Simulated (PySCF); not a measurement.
# CH4BBrO (SMILES COBBr) at 6 levels

We compute a comparison of 6 runs (HF/STO-3G, HF/def2-SVP, r2SCAN/6-31G*, B3LYP/6-31G*, PBE0/def2-SVP, BP86/def2-TZVP) of CH4BBrO. The job is set up through a Python script.

The results are computed with PySCF 2.14.0.

1 further run of the same task is left out (it didn't finish).

## 1. The structure to begin with

CH4BBrO has 8 atoms, charge 0, and is taken as a singlet. As SMILES, `COBBr`. The coordinates come from a PBE0-D4/def2-TZVP relaxation. This is one conformer, not always the lowest.

Bond lengths: C1–O2 1.418 Å, O2–B3 1.331 Å, B3–Br4 1.919 Å, C1–H5 1.091 Å, C1–H6 1.093 Å, C1–H7 1.091 Å, B3–H8 1.195 Å. Angles: C1–O2–B3 121.9°, O2–B3–Br4 118.2°, O2–C1–H5 108.6°, O2–C1–H6 111.4°, O2–C1–H7 108.5°, O2–B3–H8 123.2°, Br4–B3–H8 118.6°, H5–C1–H6 109.6°, H5–C1–H7 109.0°, H6–C1–H7 109.6°.

## 2. Energy and forces at HF/STO-3G (run 1)

File input.py:

```python
# COBBr
import pyscf.grad
from pyscf import gto

molecule = gto.M(
    atom='''
C        0.352600       1.071600       0.178500
O        0.235400      -0.080800      -0.638600
B       -0.362800      -1.189000      -0.208600
Br      -0.463000      -2.687400      -1.403500
H       -0.149400       1.902500      -0.319000
H       -0.093300       0.909400       1.162700
H        1.410900       1.311100       0.290400
H       -0.838500      -1.294500       0.882200
''',
    max_memory=1860,
    spin=0,
    basis='sto-3g',
    charge=0,
    verbose=4,
)

mf = molecule.RHF()
mf.conv_tol = 1e-10
mf.kernel()
if not mf.converged:
    mf = mf.newton().run(mf.mo_coeff, mf.mo_occ)

e_tot = mf.e_tot
print('E = %.10f Eh' % e_tot)
grad = mf.Gradients().kernel()
dip = mf.dip_moment()
pop, q = mf.mulliken_pop()
```

The run is started by

```bash
$ OMP_NUM_THREADS=1 python input.py
```

Output:

```text
PySCF version 2.14.0

[... 62 lines left out ...]
converged SCF energy = -2682.70870527394
[... 12 lines left out ...]
Dipole moment(X, Y, Z, Debye):  0.26747,  2.57931,  1.81720
[... 7 lines left out ...]
pop of  1 O 2s            1.77772
pop of  1 O 2px           1.66128
pop of  1 O 2py           1.23926
pop of  1 O 2pz           1.62472
pop of  2 B 1s            1.99076
pop of  2 B 2s            0.90655
pop of  2 B 2px           0.46079
pop of  2 B 2py           0.58461
pop of  2 B 2pz           0.75188
pop of  3 Br 1s           2.00000
pop of  3 Br 2s           1.99977
pop of  3 Br 3s           1.99950
pop of  3 Br 4s           1.94084
pop of  3 Br 2px          1.99998
pop of  3 Br 2py          1.99986
pop of  3 Br 2pz          1.99991
pop of  3 Br 3px          1.99872
pop of  3 Br 3py          1.99265
pop of  3 Br 3pz          1.99523
pop of  3 Br 4px          1.92142
pop of  3 Br 4py          1.56817
pop of  3 Br 4pz          1.71990
pop of  3 Br 3dxy         1.99989
pop of  3 Br 3dyz         1.99881
pop of  3 Br 3dz^2        1.99987
pop of  3 Br 3dxz         1.99993
pop of  3 Br 3dx2-y2      1.99949
pop of  4 H 1s            0.91776
pop of  5 H 1s            0.92302
pop of  6 H 1s            0.91769
pop of  7 H 1s            1.06712
 ** Mulliken atomic charges  **
charge of    0C =     -0.04578
charge of    1O =     -0.30010
charge of    2B =      0.30541
charge of    3Br =     -0.13394
charge of    4H =      0.08224
charge of    5H =      0.07698
charge of    6H =      0.08231
charge of    7H =     -0.06712
```

It took 2.9 s on 1 thread of Intel Xeon at 2.50GHz (Skylake/Cascade Lake), shared host; peak memory 0.12 GiB.

## 3. Energy and gradient at HF/def2-SVP (run 2)

File start.xyz:

```xyz
8

C      0.352600     1.071600     0.178500
O      0.235400    -0.080800    -0.638600
B     -0.362800    -1.189000    -0.208600
Br    -0.463000    -2.687400    -1.403500
H     -0.149400     1.902500    -0.319000
H     -0.093300     0.909400     1.162700
H      1.410900     1.311100     0.290400
H     -0.838500    -1.294500     0.882200
```

File job.py:

```python
import pyscf.grad
from pyscf import gto, scf

mol = gto.M(
    atom='start.xyz',
    max_memory=1860,
    basis='def2-svp',
    spin=0,
    verbose=4,
)

mf = scf.RHF(mol)
mf.conv_tol = 1e-10
mf.kernel()
if not mf.converged:
    mf = mf.newton().run(mf.mo_coeff, mf.mo_occ)

e_final = mf.e_tot
print('E = %.10f Eh' % e_final)
grad = mf.Gradients().kernel()
mf.analyze()
```

The run is started by

```bash
$ OMP_NUM_THREADS=1 python job.py
```

Output:

```text
PySCF version 2.14.0

[... 78 lines left out ...]
Total Energy =                       -2711.815338134972990
[... 10 lines left out ...]
MO #4   energy= -58.4936866717545  occ= 2
[... 8 lines left out ...]
MO #13  energy= -3.17106809896078  occ= 2
[... 8 lines left out ...]
MO #22  energy= -0.667883145424387 occ= 2
[... 8 lines left out ...]
MO #31  energy= 0.17649326302233   occ= 0
[... 8 lines left out ...]
MO #40  energy= 0.457778641900995  occ= 0
[... 8 lines left out ...]
MO #49  energy= 0.811957181947789  occ= 0
[... 8 lines left out ...]
MO #58  energy= 1.19156541504094   occ= 0
[... 8 lines left out ...]
MO #67  energy= 1.65647357024794   occ= 0
[... 8 lines left out ...]
MO #76  energy= 2.26722619347443   occ= 0
[... 8 lines left out ...]
MO #85  energy= 3.31022145620508   occ= 0
[... 8 lines left out ...]
MO #94  energy= 4.18144660715872   occ= 0
[... 66 lines left out ...]
pop of  3 Br 4dxy         0.00109
pop of  3 Br 4dyz         0.00687
pop of  3 Br 4dz^2        0.00092
pop of  3 Br 4dxz         0.00093
pop of  3 Br 4dx2-y2      0.00269
pop of  3 Br 5dxy         0.00003
pop of  3 Br 5dyz         0.00008
pop of  3 Br 5dz^2        0.00005
pop of  3 Br 5dxz         0.00001
pop of  3 Br 5dx2-y2      0.00004
pop of  4 H 1s            0.89135
pop of  4 H 2s            0.01024
pop of  4 H 2px           0.00043
pop of  4 H 2py           0.00124
pop of  4 H 2pz           0.00055
pop of  5 H 1s            0.90576
pop of  5 H 2s            0.00893
pop of  5 H 2px           0.00036
pop of  5 H 2py           0.00012
pop of  5 H 2pz           0.00181
pop of  6 H 1s            0.89116
pop of  6 H 2s            0.01025
pop of  6 H 2px           0.00195
pop of  6 H 2py           0.00019
pop of  6 H 2pz           0.00007
pop of  7 H 1s            1.02473
pop of  7 H 2s            0.00572
pop of  7 H 2px           0.00052
pop of  7 H 2py           0.00032
pop of  7 H 2pz           0.00237
 ** Mulliken atomic charges  **
charge of    0C =      0.01496
charge of    1O =     -0.42644
charge of    2B =      0.31398
charge of    3Br =     -0.14441
charge of    4H =      0.09619
charge of    5H =      0.08302
charge of    6H =      0.09636
charge of    7H =     -0.03366
Dipole moment(X, Y, Z, Debye):  0.17412,  2.57933,  2.05084
```

Wall time 14 s (1 thread of Intel Xeon at 2.50GHz (Skylake/Cascade Lake), shared host); peak memory 0.19 GiB.

Runs 3 to 5 aren't shown in full; the table further down has their settings and results.

## 4. Energy and forces at BP86/def2-TZVP (run 6)

File input.xyz:

```xyz
8

C      0.352600     1.071600     0.178500
O      0.235400    -0.080800    -0.638600
B     -0.362800    -1.189000    -0.208600
Br    -0.463000    -2.687400    -1.403500
H     -0.149400     1.902500    -0.319000
H     -0.093300     0.909400     1.162700
H      1.410900     1.311100     0.290400
H     -0.838500    -1.294500     0.882200
```

File job.py:

```python
from pyscf import gto, dft

mol = gto.Mole()
mol.atom = 'input.xyz'
mol.basis = 'def2-tzvp'
mol.verbose = 4
mol.max_memory = 1860
mol.charge = 0
mol.build()

myscf = dft.RKS(mol)
myscf.xc = 'bp86'
myscf.conv_tol = 1e-10
myscf.grids.level = 5
myscf.kernel()
if not myscf.converged:
    myscf = myscf.newton().run(myscf.mo_coeff, myscf.mo_occ)

etot = myscf.e_tot
print('E(%s) = %.9f' % ('BP86', etot))
grad = myscf.nuc_grad_method().kernel()
dip = myscf.dip_moment()
pop, q = myscf.mulliken_pop()
```

The run is started by

```bash
$ OMP_NUM_THREADS=1 python job.py
```

Output:

```text
PySCF version 2.14.0

[... 79 lines left out ...]
converged SCF energy = -2715.13617045486
[... 13 lines left out ...]
Dipole moment(X, Y, Z, Debye):  0.31281,  2.36944,  1.50003
[... 135 lines left out ...]
pop of  3 Br 4f-3         0.00045
pop of  3 Br 4f-2         0.00057
pop of  3 Br 4f-1         0.00111
pop of  3 Br 4f+0         0.00048
pop of  3 Br 4f+1         0.00006
pop of  3 Br 4f+2         0.00118
pop of  3 Br 4f+3         0.00036
pop of  4 H 1s            0.27815
pop of  4 H 2s            0.48515
pop of  4 H 3s            0.08485
pop of  4 H 2px           0.00608
pop of  4 H 2py           0.00864
pop of  4 H 2pz           0.00524
pop of  5 H 1s            0.27792
pop of  5 H 2s            0.48067
pop of  5 H 3s            0.11275
pop of  5 H 2px           0.00570
pop of  5 H 2py           0.00351
pop of  5 H 2pz           0.01093
pop of  6 H 1s            0.27814
pop of  6 H 2s            0.48509
pop of  6 H 3s            0.08488
pop of  6 H 2px           0.01190
pop of  6 H 2py           0.00398
pop of  6 H 2pz           0.00408
pop of  7 H 1s            0.26491
pop of  7 H 2s            0.49649
pop of  7 H 3s            0.23877
pop of  7 H 2px           0.00166
pop of  7 H 2py           0.00156
pop of  7 H 2pz           0.00494
 ** Mulliken atomic charges  **
charge of    0C =     -0.16962
charge of    1O =     -0.15141
charge of    2B =      0.06334
charge of    3Br =     -0.10634
charge of    4H =      0.13189
charge of    5H =      0.10853
charge of    6H =      0.13193
charge of    7H =     -0.00832
```

Run time: 2.5 min. Hardware: 1 thread of Intel Xeon at 2.50GHz (Skylake/Cascade Lake), shared host; peak memory 2.1 GiB.

## 5. All runs side by side

```tsv
run	level	integration grid	Cartesian functions	energy (Eh)	dipole moment (D)	HOMO energy (eV)	LUMO energy (eV)	wall time
1	HF/STO-3G	–	no	-2682.708705	3.17	-8.25	7.82	2.9 s
2	HF/def2-SVP	–	no	-2711.815338	3.30	-10.98	3.42	14 s
3	r2SCAN/6-31G* (spherical functions)	5	no	-2714.393469	3.13	-7.05	-0.81	77 s
4	B3LYP/6-31G* (Cartesian functions)	5	yes	-2714.544704	3.11	-7.72	-0.27	51 s
5	PBE0/def2-SVP	5	no	-2713.932658	2.98	-7.98	-0.25	44 s
6	BP86/def2-TZVP	5	no	-2715.136170	2.82	-6.95	-1.49	2.5 min
```

## 6. Summary of results

| quantity | value |
| --- | --- |
| run 6: total energy | -2715.13617 Eh |
| run 6: dipole moment | 2.82 D |
| run 6: HOMO energy | -6.95 eV |
| run 6: LUMO energy | -1.49 eV |
| run 6: HOMO–LUMO gap | 5.46 eV |
| run 6: largest force on an atom | 0.565 eV/Å |

In words: The dipole moment (its size) runs from 2.82 D (BP86/def2-TZVP) to 3.30 D (HF/def2-SVP). The two ends differ in method and basis. The HOMO–LUMO gap runs from 5.46 eV (BP86/def2-TZVP) to 16.07 eV (HF/STO-3G). Totals of different functionals can't be ranked against each other. In run 1 the basis is minimal, so the values are rough. All runs together took 5.6 min, the longest 2.5 min.
